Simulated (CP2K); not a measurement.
# ZnH2O2 (SMILES [OH][Zn][OH]) at AM1

Aim: the energy difference between two shapes of ZnH2O2 at AM1, from 2 runs. Input form: an ASE script.

The results are computed with CP2K 2026.2.

5 further runs of the same task are left out: 1 that didn't finish, 4 set aside as unsound or not needed.

### 1 Starting point

The species is ZnH2O2 (5 atoms), meant as a singlet with charge 0. SMILES: `[OH][Zn][OH]`. The coordinates come from a PBE0-D4/def2-TZVP relaxation.

Bond lengths: O1–Zn2 1.765 Å, Zn2–O3 1.765 Å, O1–H4 0.959 Å, O3–H5 0.959 Å. Angles: O1–Zn2–O3 174.6°, Zn2–O1–H4 115.0°, Zn2–O3–H5 115.0°.

### 2 Energy and forces at AM1

calc.py reads:

```python
import numpy as np
from ase import Atoms
from ase.calculators.cp2k import CP2K

atoms = Atoms(['O', 'Zn', 'O', 'H', 'H'],
              positions=[(-0.713000, -0.275500, -1.616200),
                         (0.044300, -0.184300, -0.024000),
                         (0.834800, -0.256800, 1.552900),
                         (-1.554400, 0.177900, -1.691600),
                         (1.438200, 0.465000, 1.737600)])
atoms.set_cell([13.0, 10.7, 13.4])
atoms.center()
inp = """
&FORCE_EVAL
 METHOD QUICKSTEP
 &DFT
  CHARGE 0
  MULTIPLICITY 1
  &QS
   METHOD AM1
   EPS_DEFAULT 1.0E-10
   &SE
    &COULOMB
     CUTOFF [angstrom] 50
     RC_RANGE [angstrom] 0
    &END COULOMB
    &EXCHANGE
     CUTOFF [angstrom] 50
     RC_RANGE [angstrom] 0
    &END EXCHANGE
   &END SE
  &END QS
  &POISSON
   PERIODIC NONE
   POISSON_SOLVER ANALYTIC
  &END POISSON
  &SCF
   SCF_GUESS ATOMIC
   EPS_SCF 1.0E-07
   MAX_SCF 80
   ADDED_MOS 4
   &DIAGONALIZATION
    ALGORITHM STANDARD
   &END DIAGONALIZATION
   &MIXING
    METHOD DIRECT_P_MIXING
    ALPHA 0.4
   &END MIXING
   &SMEAR ON
    METHOD FERMI_DIRAC
    ELECTRONIC_TEMPERATURE [K] 300
   &END SMEAR
  &END SCF
  &PRINT
   &MOMENTS
    PERIODIC F
    REFERENCE COM
    MAX_MOMENT 1
   &END MOMENTS
   &MO ON
    ENERGIES T
    OCCUPATION_NUMBERS T
    NDIGITS 6
    &EACH
     QS_SCF 0
    &END EACH
    ADD_LAST NUMERIC
   &END MO
   &HIRSHFELD OFF
   &END HIRSHFELD
  &END PRINT
 &END DFT
 &SUBSYS
 &END SUBSYS
&END FORCE_EVAL
"""
cp2k = CP2K(command="cp2k.psmp -s", label="run", inp=inp, basis_set=None, basis_set_file=None, potential_file=None, pseudo_potential=None, xc=None, cutoff=None, max_scf=None, charge=None, uks=False,
            force_eval_method=None, print_level="LOW", poisson_solver=None, stress_tensor=False)
atoms.calc = cp2k
e = atoms.get_potential_energy()
f = atoms.get_forces()
print(f"energy = {e:.6f} eV")
print("forces (eV/angstrom):")
for s, v in zip(atoms.get_chemical_symbols(), f):
    print(f"{s:2s} {v[0]:10.5f} {v[1]:10.5f} {v[2]:10.5f}")
```

Started as:

```bash
$ OMP_NUM_THREADS=1 python calc.py
```

The program printed:

```text
energy = -696.865197 eV
forces (eV/angstrom):
O    -1.72770   -0.10601   -3.36722
Zn   -0.09141    0.44814    0.04061
O     1.75495   -0.02624    3.35592
H     0.26514   -0.12586    0.14701
H    -0.20097   -0.19002   -0.17633
```

run.out (excerpt; [...] marks lines left out):

```text
CP2K| version string:                                       CP2K version 2026.2
[...]
 GLOBAL| Method name                                                        CP2K
[...]
 GLOBAL| Run type                                                   ENERGY_FORCE
[...]
 *** WARNING in qs_kind_types.F:2264 :: Information provided in the input ***
 *** file regarding BASIS for KIND <O> will be ignored!                   ***
 *** WARNING in qs_kind_types.F:2264 :: Information provided in the input ***
 *** file regarding BASIS for KIND <Zn> will be ignored!                  ***
 *** WARNING in qs_kind_types.F:2264 :: Information provided in the input ***
 *** file regarding BASIS for KIND <H> will be ignored!                   ***
[...]
                             - Atoms:                                          5
[...]
                             - Spherical basis functions:                     14
[...]
 Number of electrons:                                                         16
[...]
     1 P_Mix/Diag. 0.40E+00    0.0     0.72394606       -21.9623322118 -2.20E+01
[...]
    20 DIIS/Diag.  0.39E-07    0.0     0.00000006       -25.6093258814 -1.78E-13
  *** SCF run converged in    20 steps ***
  Core-core repulsion energy [eV]:                            526.12311800924363
  Core Hamiltonian energy [eV]:                             -1194.53640575412055
  Two-electron integral energy [eV]:                          -56.90381824039850
  Electronic energy [eV]:                                   -1222.98831487431994
  Electronic entropic energy:                                  -0.00000000000000
  Fermi energy:                                                -0.01499425302766
  Total energy [eV]:                                         -696.86519686507609
  Atomic reference energy [eV]:                               696.30772674172613
  Heat of formation [kcal/mol]:                               -12.85556746291205
[...]
 SE_DIPOLE| Moment [Debye]          0.40630912      -2.00605843      -0.18681475
 SE_DIPOLE| Derivative [a.u.]       0.00000000       0.00000000       0.00000000
 ENERGY| Total FORCE_EVAL ( QS ) energy [hartree]            -25.609325881350703
[...]
```

Wall time 1.3 s (1 thread of Intel Xeon 6975P-C (Granite Rapids), shared host); peak memory 0.18 GiB.

### 3 The distorted shape at the same level

cp2k_ase.py reads:

```python
import numpy as np
from ase import Atoms
from ase.calculators.cp2k import CP2K

atoms = Atoms(['O', 'Zn', 'O', 'H', 'H'],
              positions=[(-0.696070, -0.267281, -1.616002),
                         (0.033223, -0.207607, -0.057674),
                         (0.811747, -0.212737, 1.536066),
                         (-1.523447, 0.209594, -1.716261),
                         (1.418021, 0.453699, 1.734816)])
atoms.set_cell([12.9, 10.7, 13.5])
atoms.center()
template = """
&FORCE_EVAL
 METHOD Quickstep
 &DFT
  CHARGE 0
  MULTIPLICITY 1
  &QS
   METHOD AM1
   EPS_DEFAULT 1.0E-10
   &SE
    &COULOMB
     CUTOFF [angstrom] 50
     RC_RANGE [angstrom] 0
    &END COULOMB
    &EXCHANGE
     CUTOFF [angstrom] 50
     RC_RANGE [angstrom] 0
    &END EXCHANGE
   &END SE
  &END QS
  ! isolated system
  &POISSON
   PERIODIC NONE
   POISSON_SOLVER ANALYTIC
  &END POISSON
  &SCF
   SCF_GUESS ATOMIC
   EPS_SCF 1.0E-07
   MAX_SCF 80
   ADDED_MOS 4
   &DIAGONALIZATION
    ALGORITHM STANDARD
   &END DIAGONALIZATION
   &MIXING
    METHOD DIRECT_P_MIXING
    ALPHA 0.4
   &END MIXING
   &SMEAR ON
    METHOD FERMI_DIRAC
    ELECTRONIC_TEMPERATURE [K] 300
   &END SMEAR
  &END SCF
  ! extra output
  &PRINT
   &MOMENTS
    PERIODIC F
    REFERENCE COM
    MAX_MOMENT 1
   &END MOMENTS
   &MO ON
    ENERGIES T
    OCCUPATION_NUMBERS T
    NDIGITS 6
    &EACH
     QS_SCF 0
    &END EACH
    ADD_LAST NUMERIC
   &END MO
   &HIRSHFELD OFF
   &END HIRSHFELD
  &END PRINT
 &END DFT
 ! structure
 &SUBSYS
 &END SUBSYS
&END FORCE_EVAL
"""
calculator = CP2K(command="cp2k.psmp -s", label="run", inp=template, basis_set=None, basis_set_file=None, potential_file=None, pseudo_potential=None, xc=None, cutoff=None, max_scf=None, charge=None, uks=False,
            force_eval_method=None, print_level="LOW", poisson_solver=None, stress_tensor=False)
atoms.calc = calculator
print("E / eV:", round(atoms.get_potential_energy(), 6))
forces = atoms.get_forces()
print(np.array2string(forces, precision=5, suppress_small=True))
print("largest force / (eV/A): %.4f" % np.linalg.norm(forces, axis=1).max())
```

Started as:

```bash
$ OMP_NUM_THREADS=1 python cp2k_ase.py
```

The program printed:

```text
E / eV: -696.677982
[[-2.27206 -0.07482 -4.48462]
 [ 0.62924  0.38975  1.41098]
 [ 0.53449 -1.14824  2.88577]
 [ 0.27994 -0.16415  0.12387]
 [ 0.8284   0.99746  0.064  ]]
largest force / (eV/A): 5.0279
```

run.out (excerpt; [...] marks lines left out):

```text
CP2K| version string:                                       CP2K version 2026.2
[...]
 GLOBAL| Method name                                                        CP2K
[...]
 GLOBAL| Run type                                                   ENERGY_FORCE
[...]
 *** WARNING in qs_kind_types.F:2264 :: Information provided in the input ***
 *** file regarding BASIS for KIND <O> will be ignored!                   ***
 *** WARNING in qs_kind_types.F:2264 :: Information provided in the input ***
 *** file regarding BASIS for KIND <Zn> will be ignored!                  ***
 *** WARNING in qs_kind_types.F:2264 :: Information provided in the input ***
 *** file regarding BASIS for KIND <H> will be ignored!                   ***
[...]
                             - Atoms:                                          5
[...]
                             - Spherical basis functions:                     14
[...]
 Number of electrons:                                                         16
[...]
     1 P_Mix/Diag. 0.40E+00    0.0     0.70908624       -21.9187944526 -2.19E+01
[...]
    20 DIIS/Diag.  0.35E-07    0.0     0.00000005       -25.6024458439 -1.42E-13
  *** SCF run converged in    20 steps ***
  Core-core repulsion energy [eV]:                            531.10841937968848
  Core Hamiltonian energy [eV]:                             -1196.50305196921408
  Two-electron integral energy [eV]:                          -62.56669787370092
  Electronic energy [eV]:                                   -1227.78640090606450
  Electronic entropic energy:                                  -0.00000000000000
  Fermi energy:                                                -0.01211067219691
  Total energy [eV]:                                         -696.67798152637613
  Atomic reference energy [eV]:                               696.30772674172613
  Heat of formation [kcal/mol]:                                -8.53827884789719
[...]
 SE_DIPOLE| Moment [Debye]          0.48497295      -1.77453529       0.07148647
 SE_DIPOLE| Derivative [a.u.]       0.00000000       0.00000000       0.00000000
 ENERGY| Total FORCE_EVAL ( QS ) energy [hartree]            -25.602445843948459
[...]
```

It took 1.3 s on 1 thread of Intel Xeon 6975P-C (Granite Rapids), shared host; peak memory 0.18 GiB.

### 4 Results

Level: AM1.

| quantity | value |
| --- | --- |
| first shape: total energy | -25.60933 Eh |
| first shape: dipole moment | 2.06 D |
| first shape: HOMO energy | -11.89 eV |
| first shape: LUMO energy | 0.49 eV |
| first shape: HOMO–LUMO gap | 12.38 eV |
| first shape: heat of formation | -12.9 kcal/mol |
| distorted shape: total energy | -25.60245 Eh |
| distorted shape: dipole moment | 1.84 D |
| distorted shape: HOMO energy | -11.83 eV |
| distorted shape: LUMO energy | 0.57 eV |
| distorted shape: HOMO–LUMO gap | 12.40 eV |
| distorted shape: heat of formation | -8.5 kcal/mol |
| energy change with the atoms displaced | 0.187 eV |

With the atoms displaced the energy rises by 0.19 eV (18.1 kJ/mol). The first shape isn't relaxed at this level, so the change isn't measured from a minimum.
